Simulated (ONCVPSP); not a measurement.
# Pseudopotential generation for W: ONCV, PBE

Task: generate the file, and judge it by its errors in other configurations, its logarithmic derivatives, its ghosts and its cutoff.

Program: ONCVPSP 4.0.1.1 (patched build). Reference atom: PBE, scalar-relativistic, spherical and spin-unpolarised. All values are calculated.

## 1. The design

Typed settings, in words:

| Property | Result |
| --- | --- |
| element | tungsten (W, Z = 74) |
| type | optimised norm-conserving Vanderbilt (ONCV) |
| frozen core | [Kr] 4d10 |
| valence charge | 28 |
| reference configuration | 4f14 5s2 5p6 5d4 6s2 |
| partial waves | 5s+6s: rc 1.70 bohr, ncon 5, nbas 9, qcut 8.9 1/bohr, 2 projectors; 5p: rc 1.20 bohr, ncon 3, nbas 6, qcut 6.9 1/bohr, 2 projectors, debl 3.1 Ha; 5d: rc 1.85 bohr, ncon 4, nbas 7, qcut 5.1 1/bohr, 2 projectors, debl 1.2 Ha; 4f: rc 0.60 bohr, ncon 4, nbas 9, qcut 26.2 1/bohr, 2 projectors, debl 0.6 Ha |
| local potential | polynomial inside 0.50 bohr (lpopt 5, dvloc0 0 Ha) |
| core correction | not asked for |

The nodes and maxima of the atom's own shells, from an earlier all-electron run, set the scale for the radii.

All-electron outer shells of the reference configuration (PBE, scalar-relativistic, ld1.x):

```tsv
shell	level (eV)	outermost node (bohr)	outermost maximum (bohr)
4d	-238.43	0.22	0.45
5s	-79.07	0.53	0.96
5p	-43.20	0.57	1.09
4f	-33.21	–	0.43
6s	-5.71	1.28	2.67
5d	-4.48	0.63	1.49
6p	-1.36	1.54	3.75
```

## 2. The generation run

Input file W.dat:

```
# ATOM AND REFERENCE CONFIGURATION
# atsym  z   nc   nv     iexc    psfile
  W 74.00    9    5        4      upf
#
#   n    l    f
    1    0    2.00
    2    0    2.00
    2    1    6.00
    3    0    2.00
    3    1    6.00
    3    2   10.00
    4    0    2.00
    4    1    6.00
    4    2   10.00
    4    3   14.00
    5    0    2.00
    5    1    6.00
    5    2    4.00
    6    0    2.00
#
# PSEUDOPOTENTIAL AND OPTIMIZATION
# lmax
    3
#
#   l,   rc,      ep,       ncon, nbas, qcut
    0    1.70    0.00    5    9    8.90
    1    1.20    0.00    3    6    6.90
    2    1.85    0.00    4    7    5.10
    3    0.60    0.00    4    9   26.20
#
# LOCAL POTENTIAL
# lloc, lpopt,  rc(5),   dvloc0
    4    5    0.50    0.00
#
# VANDERBILT-KLEINMAN-BYLANDER PROJECTORs
# l, nproj, debl
    0    2    3.80
    1    2    3.10
    2    2    1.20
    3    2    0.60
#
# MODEL CORE CHARGE
# icmod, fcfact, rcfact
    0    0.00    0.00
#
# LOG DERIVATIVE ANALYSIS
# epsh1, epsh2, depsh
   -4.00    5.00    0.02
#
# OUTPUT GRID
# rlmax, drl
    6.00    0.01
#
# TEST CONFIGURATIONS
# ncnf
    4
# nvcnf
#   n    l    f
    5
    4    3   14.00
    5    0    2.00
    5    1    6.00
    5    2    4.00
    6    0    1.00
#
    5
    4    3   14.00
    5    0    2.00
    5    1    6.00
    5    2    4.00
    6    0    0.00
#
    5
    4    3   14.00
    5    0    2.00
    5    1    6.00
    5    2    3.00
    6    0    0.00
#
    5
    4    3   14.00
    5    0    2.00
    5    1    6.00
    5    2    5.00
    6    0    1.00
#
```

Command:

```bash
$ oncvpsp.x < W.dat > W.out
```

The output, W.out (without the consistency checks and plot data):

```text
ONCVPSP  (Optimized Norm-Conservinng Vanderbilt PSeudopotential)
scalar-relativistic version 4.0.1.1, modified

#   n    l    f        energy (Ha)
    1    0    2.00    -2.5540165E+03
    2    0    2.00    -4.4081250E+02
    2    1    6.00    -3.8546869E+02
    3    0    2.00    -1.0152223E+02
    3    1    6.00    -8.5135760E+01
    3    2   10.00    -6.6302367E+01
    4    0    2.00    -2.0944040E+01
    4    1    6.00    -1.5570103E+01
    4    2   10.00    -8.7621447E+00
    4    3   14.00    -1.2203271E+00
    5    0    2.00    -2.9058909E+00
    5    1    6.00    -1.5876493E+00
    5    2    4.00    -1.6464925E-01
    6    0    2.00    -2.0995059E-01

Reference configufation results
  iterations    36
  all-electron total energy (Ha)   -1.61425134D+04

Begin loop to  construct optimized pseudo wave functions
and semi-local pseudopoentials for all angular momenta

Calculating optimized projector #   1

 for l=   0

    Fraction of norm inside rc  0.948233
    Optimizing pswf for qcut=   8.91 a_B^-1,  ecut=  39.69 Ha
    Residual kinetic energy error=  6.79D-07 Ha

    Energy error per electron        Cutoff
         Ha          eV             Ha
         0.01000     0.27211       22.02
         0.00100     0.02721       27.72
         0.00010     0.00272       32.14
         0.00001     0.00027       35.68

Calculating optimized projector #   2

 for l=   0

    Fraction of norm inside rc  0.060608
    Optimizing pswf for qcut=   8.91 a_B^-1,  ecut=  39.69 Ha
    Residual kinetic energy error=  2.30D-07 Ha

    Energy error per electron        Cutoff
         Ha          eV             Ha
         0.01000     0.27211       17.39
         0.00100     0.02721       24.41
         0.00010     0.00272       29.75
         0.00001     0.00027       34.01

   Wellstate for l =  1  n =  7
     eigenvalue =   1.5124
     asymptotic potential =   2.0124
     half-point radius =  3.7757

Calculating optimized projector #   1

 for l=   1

    Fraction of norm inside rc  0.497790
    Optimizing pswf for qcut=   6.89 a_B^-1,  ecut=  23.77 Ha
    Residual kinetic energy error=  3.36D-03 Ha

    Energy error per electron        Cutoff
         Ha          eV             Ha
         0.01000     0.27211       19.70
         0.00100     0.02721       46.98
         0.00010     0.00272       99.58

Calculating optimized projector #   2

 for l=   1

    Fraction of norm inside rc  0.052058
    Optimizing pswf for qcut=   6.89 a_B^-1,  ecut=  23.77 Ha
    Residual kinetic energy error=  1.38D-03 Ha

    Energy error per electron        Cutoff
         Ha          eV             Ha
         0.01000     0.27211       15.13
         0.00100     0.02721       24.86
         0.00010     0.00272       62.62
         0.00001     0.00027      126.31

   Wellstate for l =  2  n =  6
     eigenvalue =   1.0354
     asymptotic potential =   1.5354
     half-point radius =  3.4138

Calculating optimized projector #   1

 for l=   2

    Fraction of norm inside rc  0.490342
    Optimizing pswf for qcut=   5.09 a_B^-1,  ecut=  12.97 Ha
    Residual kinetic energy error=  1.50D-03 Ha

    Energy error per electron        Cutoff
         Ha          eV             Ha
         0.01000     0.27211       10.25
         0.00100     0.02721       13.94
         0.00010     0.00272       40.30
         0.00001     0.00027       50.18

Calculating optimized projector #   2

 for l=   2

    Fraction of norm inside rc  0.200844
    Optimizing pswf for qcut=   5.09 a_B^-1,  ecut=  12.97 Ha
    Residual kinetic energy error=  2.63D-03 Ha

    Energy error per electron        Cutoff
         Ha          eV             Ha
         0.01000     0.27211       10.98
         0.00100     0.02721       14.24
         0.00010     0.00272       24.92
         0.00001     0.00027       55.56

WARNING wellstate: negative energy specified for n= 5 l=  3
WARNING scattering state with energy  0.25000000
WARNING will be used for the first projector

   Wellstate for l =  3  n =  5
     eigenvalue =   0.2500
     asymptotic potential =   0.7500
     half-point radius = 11.5482

Calculating optimized projector #   1

 for l=   3

    Fraction of norm inside rc  0.583879
    Optimizing pswf for qcut=  26.21 a_B^-1,  ecut= 343.35 Ha
    Residual kinetic energy error=  1.06D-04 Ha

    Energy error per electron        Cutoff
         Ha          eV             Ha
         0.01000     0.27211      275.73
         0.00100     0.02721      310.77
         0.00010     0.00272      346.62
         0.00001     0.00027      947.29

Calculating optimized projector #   2

 for l=   3

    Fraction of norm inside rc  0.000377
    Optimizing pswf for qcut=  26.21 a_B^-1,  ecut= 343.35 Ha
    Residual kinetic energy error=  8.77D-08 Ha

    Energy error per electron        Cutoff
         Ha          eV             Ha
         0.01000     0.27211       62.87
         0.00100     0.02721      157.98
         0.00010     0.00272      224.81
         0.00001     0.00027      274.40

Construct Vanderbilt / Kleinmman-Bylander projectors

B matrix Hermiticity error, ll=   0
   1   2    3.5925E-04

  Orthonormal projector coefficients  2.9790E+01  2.9251E+00

B matrix Hermiticity error, ll=   1
   1   2   -4.3180E-04

  Orthonormal projector coefficients  3.0957E+01  2.4889E+00

B matrix Hermiticity error, ll=   2
   1   2    1.3622E-04

  Orthonormal projector coefficients  1.6195E+01  1.5516E+00

B matrix Hermiticity error, ll=   3
   1   2    4.4957E-05

  Orthonormal projector coefficients -4.0490E+01 -1.2261E+01

Pseudoatom total energy -368.422720

Diagnostic tests using Vanderbilt-Kleinman-Bylander pseudopotentials
  1 or more projectors used as specified by nproj input data

   l    rcore       rmatch      e in        delta e   norm test  slope test

   0   1.7019242   1.7535983  -2.9058909   0.0000008   1.0002004   1.0001902
   0   1.7019242   1.7535983  -0.2099506   0.0000041   1.0000440   1.0000379

   1   1.2029770   1.2395020  -1.5876493   0.0000994   1.0001700   1.0004359
   1   1.2029770   1.2395020   1.5123507   0.0001962   1.0005783   1.0005783

   2   1.8505973   1.9067855  -0.1646492   0.0000150   1.0001040   1.0001978
   2   1.8505973   1.9067855   1.0353507   0.0000250   1.0002071   1.0002071

   3   0.6010236   0.6192720  -1.2203271   0.0005082   1.0006443   1.0002840
   3   0.6010236   0.6192720   0.2500000  -0.0001398   1.0011291   1.0011291

 Testing for bound ghosts
   n   l    E NL Schr. Eq   E Basis Diag.   E Cutoff

       0                      -61.693469    121.15  WARNING - GHOST(-)
   1   0       -2.905890       -2.905872    121.15
   2   0       -0.209947       -0.160321    121.15

       1                      -20.957854    106.14  WARNING - GHOST(-)
   2   1       -1.587550       -1.585792    106.14

       2                       -0.895472     75.21  WARNING - GHOST(-)
   3   2       -0.164634       -0.158859     75.21

   4   3       -1.219819       -1.180964   1364.82

 Testing for highly-localized positive-energy ghosts
       l    <radius>/rc     E Basis Diag.   E Cutoff

       0        0.392015        4.698411    121.15  WARNING - GHOST(+)

Test configuration 0

   n   l     f        eae           eps        diff
   1   0  2.0000-2554.01648257
   2   0  2.0000 -440.81249975
   2   1  6.0000 -385.46869021
   3   0  2.0000 -101.52222840
   3   1  6.0000  -85.13576036
   3   2 10.0000  -66.30236720
   4   0  2.0000  -20.94403960
   4   1  6.0000  -15.57010256
   4   2 10.0000   -8.76214472
   4   3 14.0000   -1.22032709   -1.21981886    5.08D-04
   5   0  2.0000   -2.90589091   -2.90589012    7.90D-07
   5   1  6.0000   -1.58764932   -1.58754989    9.94D-05
   5   2  4.0000   -0.16464925   -0.16463424    1.50D-05
   6   0  2.0000   -0.20995059   -0.20994653    4.06D-06

    Total energies and differences
      AE_ref= -1.61425134D+04  AE_tst= -1.61425134D+04  dif=  0.00D+00
      PS_ref= -3.68422720D+02  PS_tst= -3.68422720D+02  dif=  4.55D-13
      PSP excitation error= -4.55D-13

Test configuration 1

   n   l     f        eae           eps        diff
   1   0  2.0000-2554.29339267
   2   0  2.0000 -441.08744223
   2   1  6.0000 -385.74369191
   3   0  2.0000 -101.79738334
   3   1  6.0000  -85.41091876
   3   2 10.0000  -66.57739252
   4   0  2.0000  -21.21929772
   4   1  6.0000  -15.84531711
   4   2 10.0000   -9.03722917
   4   3 14.0000   -1.49534176   -1.49610358   -7.62D-04
   5   0  2.0000   -3.18114191   -3.18134382   -2.02D-04
   5   1  6.0000   -1.86379527   -1.86375891    3.64D-05
   5   2  4.0000   -0.43098130   -0.43092810    5.32D-05
   6   0  1.0000   -0.44766545   -0.44768971   -2.43D-05

    Total energies and differences
      AE_ref= -1.61425134D+04  AE_tst= -1.61421869D+04  dif=  3.26D-01
      PS_ref= -3.68422720D+02  PS_tst= -3.68096131D+02  dif=  3.27D-01
      PSP excitation error= -1.28D-04

Test configuration 2

   n   l     f        eae           eps        diff
   1   0  2.0000-2554.61257383
   2   0  2.0000 -441.40399517
   2   1  6.0000 -386.06033646
   3   0  2.0000 -102.11383988
   3   1  6.0000  -85.72738216
   3   2 10.0000  -66.89373317
   4   0  2.0000  -21.53583630
   4   1  6.0000  -16.16181158
   4   2 10.0000   -9.35356450
   4   3 14.0000   -1.81143461   -1.81364054   -2.21D-03
   5   0  2.0000   -3.49679521   -3.49725930   -4.64D-04
   5   1  6.0000   -2.17922323   -2.17927794   -5.47D-05
   5   2  4.0000   -0.73062511   -0.73052568    9.94D-05

    Total energies and differences
      AE_ref= -1.61425134D+04  AE_tst= -1.61416107D+04  dif=  9.03D-01
      PS_ref= -3.68422720D+02  PS_tst= -3.67519670D+02  dif=  9.03D-01
      PSP excitation error= -3.64D-04

Test configuration 3

   n   l     f        eae           eps        diff
   1   0  2.0000-2555.09139038
   2   0  2.0000 -441.88462466
   2   1  6.0000 -386.54100199
   3   0  2.0000 -102.59157382
   3   1  6.0000  -86.20512918
   3   2 10.0000  -67.37199265
   4   0  2.0000  -22.01305344
   4   1  6.0000  -16.63916079
   4   2 10.0000   -9.83111873
   4   3 14.0000   -2.28795387   -2.28698229    9.72D-04
   5   0  2.0000   -3.96754052   -3.96771248   -1.72D-04
   5   1  6.0000   -2.63955155   -2.63956062   -9.07D-06
   5   2  3.0000   -1.14320517   -1.14318662    1.86D-05

    Total energies and differences
      AE_ref= -1.61425134D+04  AE_tst= -1.61406779D+04  dif=  1.84D+00
      PS_ref= -3.68422720D+02  PS_tst= -3.66586817D+02  dif=  1.84D+00
      PSP excitation error= -4.38D-04

Test configuration 4

   n   l     f        eae           eps        diff
   1   0  2.0000-2553.94714096
   2   0  2.0000 -440.73968271
   2   1  6.0000 -385.39597496
   3   0  2.0000 -101.45025768
   3   1  6.0000  -85.06379327
   3   2 10.0000  -66.23009412
   4   0  2.0000  -20.87210544
   4   1  6.0000  -15.49803889
   4   2 10.0000   -8.68978836
   4   3 14.0000   -1.14802370   -1.15028621   -2.26D-03
   5   0  2.0000   -2.83482258   -2.83527710   -4.55D-04
   5   1  6.0000   -1.52168532   -1.52174736   -6.20D-05
   5   2  5.0000   -0.12191892   -0.12186017    5.88D-05
   6   0  1.0000   -0.18909384   -0.18915857   -6.47D-05

    Total energies and differences
      AE_ref= -1.61425134D+04  AE_tst= -1.61424568D+04  dif=  5.65D-02
      PS_ref= -3.68422720D+02  PS_tst= -3.68365946D+02  dif=  5.68D-02
      PSP excitation error= -2.26D-04
```

Run time: 4.9 s. Hardware: 1 thread of AMD EPYC 9R45, shared host.

The projector energies used in the f channel were -1.220, 0.250 Ha; the program set a typed value aside.

Partial waves on a coarse radial grid (AE all-electron, PS pseudo):

| r (bohr) | 5p AE | 5p PS | 5s AE | 5s PS |
| --- | --- | --- | --- | --- |
| 0.093 | 0.1256 | 0.0106 | 0.0681 | 0.0037 |
| 0.185 | 0.2602 | 0.0439 | 0.3072 | 0.0355 |
| 0.278 | -0.2864 | 0.1044 | -0.3802 | 0.1138 |
| 0.370 | -0.5389 | 0.1916 | -0.6203 | 0.2411 |
| 0.463 | -0.3979 | 0.3039 | -0.3432 | 0.4116 |
| 0.555 | -0.0652 | 0.4321 | 0.1251 | 0.6023 |
| 0.648 | 0.2981 | 0.5706 | 0.5672 | 0.7916 |
| 0.740 | 0.6010 | 0.7081 | 0.8841 | 0.9501 |
| 0.833 | 0.8227 | 0.8377 | 1.0717 | 1.0623 |
| 0.925 | 0.9595 | 0.9442 | 1.1470 | 1.1167 |
| 1.018 | 1.0275 | 1.0152 | 1.1414 | 1.1154 |
| 1.110 | 1.0410 | 1.0382 | 1.0827 | 1.0676 |
| 1.203 | 1.0157 | 1.0155 | 0.9920 | 0.9855 |
| 1.295 | 0.9648 | 0.9647 | 0.8874 | 0.8855 |
| 1.388 | 0.8976 | 0.8975 | 0.7781 | 0.7777 |
| 1.480 | 0.8229 | 0.8228 | 0.6733 | 0.6731 |
| 1.573 | 0.7447 | 0.7446 | 0.5750 | 0.5748 |
| 1.665 | 0.6682 | 0.6681 | 0.4874 | 0.4873 |
| 1.758 | 0.5942 | 0.5941 | 0.4093 | 0.4092 |
| 1.850 | 0.5258 | 0.5258 | 0.3423 | 0.3422 |
| 1.943 | 0.4623 | 0.4623 | 0.2843 | 0.2842 |
| 2.035 | 0.4054 | 0.4053 | 0.2356 | 0.2355 |
| 2.128 | 0.3537 | 0.3536 | 0.1941 | 0.1941 |
| 2.220 | 0.3081 | 0.3081 | 0.1598 | 0.1598 |
| 2.313 | 0.2674 | 0.2673 | 0.1310 | 0.1310 |
| 2.405 | 0.2318 | 0.2318 | 0.1073 | 0.1073 |

## 3. Transferability, from the output's test configurations

Energies count from the reference configuration 4f14 5s2 5p6 5d4 6s2; the error is all-electron less pseudo.

```csv
valence configuration,charge,ΔE all-electron (eV),error AE − PS (meV)
4f14 5s2 5p6 5d4 6s1,+1,8.883,-3.5
4f14 5s2 5p6 5d4 6s0,+2,24.563,-9.9
4f14 5s2 5p6 5d3 6s0,+3,49.946,-12
4f14 5s2 5p6 5d5 6s1,0,1.539,-6.1
```

## 4. Scattering by logarithmic derivatives

Taken from the files of the generation run. The phase is arctan(r·R′/R) of the radial function R, unwrapped, with energies in Ha. A pole is an energy at which the radial function vanishes at the test radius. The pseudo phase is shifted by a multiple of π to meet the all-electron one at the reference energy. Levels narrower than the energy grid can be missing from the poles. The last column is the largest difference on the grid between −0.5 and +0.5 Ha.

| channel | radius (bohr) | reference (Ha) | poles AE | poles PS | window around the reference with phases within 0.05 rad (Ha) | largest difference near zero (rad) |
| --- | --- | --- | --- | --- | --- | --- |
| s | 1.72 | -0.21 | -2.48 | -2.48, 4.57 | below 4.5 | 0.000 |
| p | 1.22 | -1.59 | 3.30 | 3.30 | the whole range | 0.000 |
| d | 1.87 | -0.16 | 1.14 | -0.89, 1.14 | above -0.9 | 0.000 |
| f | 0.61 | -1.22 | none | none | the whole range | 0.000 |

Phases (rad) along the scan:

| E (Ha) | d AE | d PS | s AE | s PS |
| --- | --- | --- | --- | --- |
| -3.98 | 1.319 | 4.461 | 0.972 | 0.972 |
| -3.50 | 1.294 | 4.436 | 0.227 | 0.227 |
| -3.02 | 1.260 | 4.402 | -1.215 | -1.215 |
| -2.54 | 1.212 | 4.353 | -1.549 | -1.549 |
| -2.06 | 1.136 | 4.277 | -1.675 | -1.675 |
| -1.58 | 0.998 | 4.139 | -1.758 | -1.758 |
| -1.10 | 0.678 | 3.818 | -1.835 | -1.835 |
| -0.62 | -0.186 | -0.186 | -1.924 | -1.924 |
| -0.14 | -1.037 | -1.037 | -2.050 | -2.050 |
| 0.34 | -1.357 | -1.357 | -2.261 | -2.261 |
| 0.82 | -1.505 | -1.505 | -2.672 | -2.673 |
| 1.30 | -1.599 | -1.599 | -3.362 | -3.364 |
| 1.78 | -1.678 | -1.678 | -3.934 | -3.937 |
| 2.26 | -1.762 | -1.762 | -4.228 | -4.231 |
| 2.74 | -1.876 | -1.876 | -4.383 | -4.387 |
| 3.22 | -2.082 | -2.083 | -4.477 | -4.482 |
| 3.70 | -2.600 | -2.605 | -4.540 | -4.548 |
| 4.18 | -3.628 | -3.638 | -4.585 | -4.603 |
| 4.66 | -4.182 | -4.189 | -4.620 | -5.505 |

## 5. Plane-wave cutoff and ghosts

From the same output: the cutoffs (Ha) at which the residual kinetic energy of the hardest occupied pseudo-wave falls to 1 and 0.1 mHa per electron are 311 Ha and 347 Ha.

The program's own ghost test: GHOST(-) flagged for s at -1678.8 eV, p at -570.3 eV, d at -24.4 eV; GHOST(+) flagged for s at 127.9 eV.

Cutoff (Ha) at which the first wave of each channel reaches a given error (Ha per electron):

| error | s | p | d | f |
| --- | --- | --- | --- | --- |
| 1.0e-02 | 22.0 | 19.7 | 10.2 | 275.7 |
| 3.2e-03 | 25.1 | 24.1 | 11.9 | 295.0 |
| 1.0e-03 | 27.7 | 47.0 | 13.9 | 310.8 |
| 3.2e-04 | 30.0 | 73.7 | 22.7 | 325.7 |
| 1.0e-04 | 32.1 | 99.6 | 40.3 | 346.6 |

## 6. What came out

```
                                                quantity                                              value
  cutoffs for 1 and 0.1 mHa per electron, occupied waves                                  311 Ha and 347 Ha
                                            bound ghosts  s at -1678.76 eV, p at -570.29 eV, d at -24.37 eV
                                          GHOST(+) flags                                        s at 128 eV
                       largest miss of a reference level                                        14 meV (4f)
                            largest test error (AE − PS)                  -12 meV, for 4f14 5s2 5p6 5d3 6s0
largest phase difference near zero energy, channels read                                          0.000 rad
                 projector energies reset by the program                                f: -1.220, 0.250 Ha
```

It has a bound ghost (s, p, d), a state that the atom doesn't have, and that rules the file out. The worst unpolarised test, 4f14 5s2 5p6 5d3 6s0, is off by 12 meV on 49.9 eV; by total energies transferability rates as good. Atomic tests can pass in spite of a ghost, since they solve only for the levels asked. The potential is very hard: the looser tolerance needs 311 Ha. At the looser tolerance the 4f wave is the slowest; 5p needs 47 Ha. Near zero energy the phases of the channels with partial waves agree within 0.001 rad. The program also flags highly localised states, GHOST(+) (s). All of this concerns the isolated atom, not yet a solid.
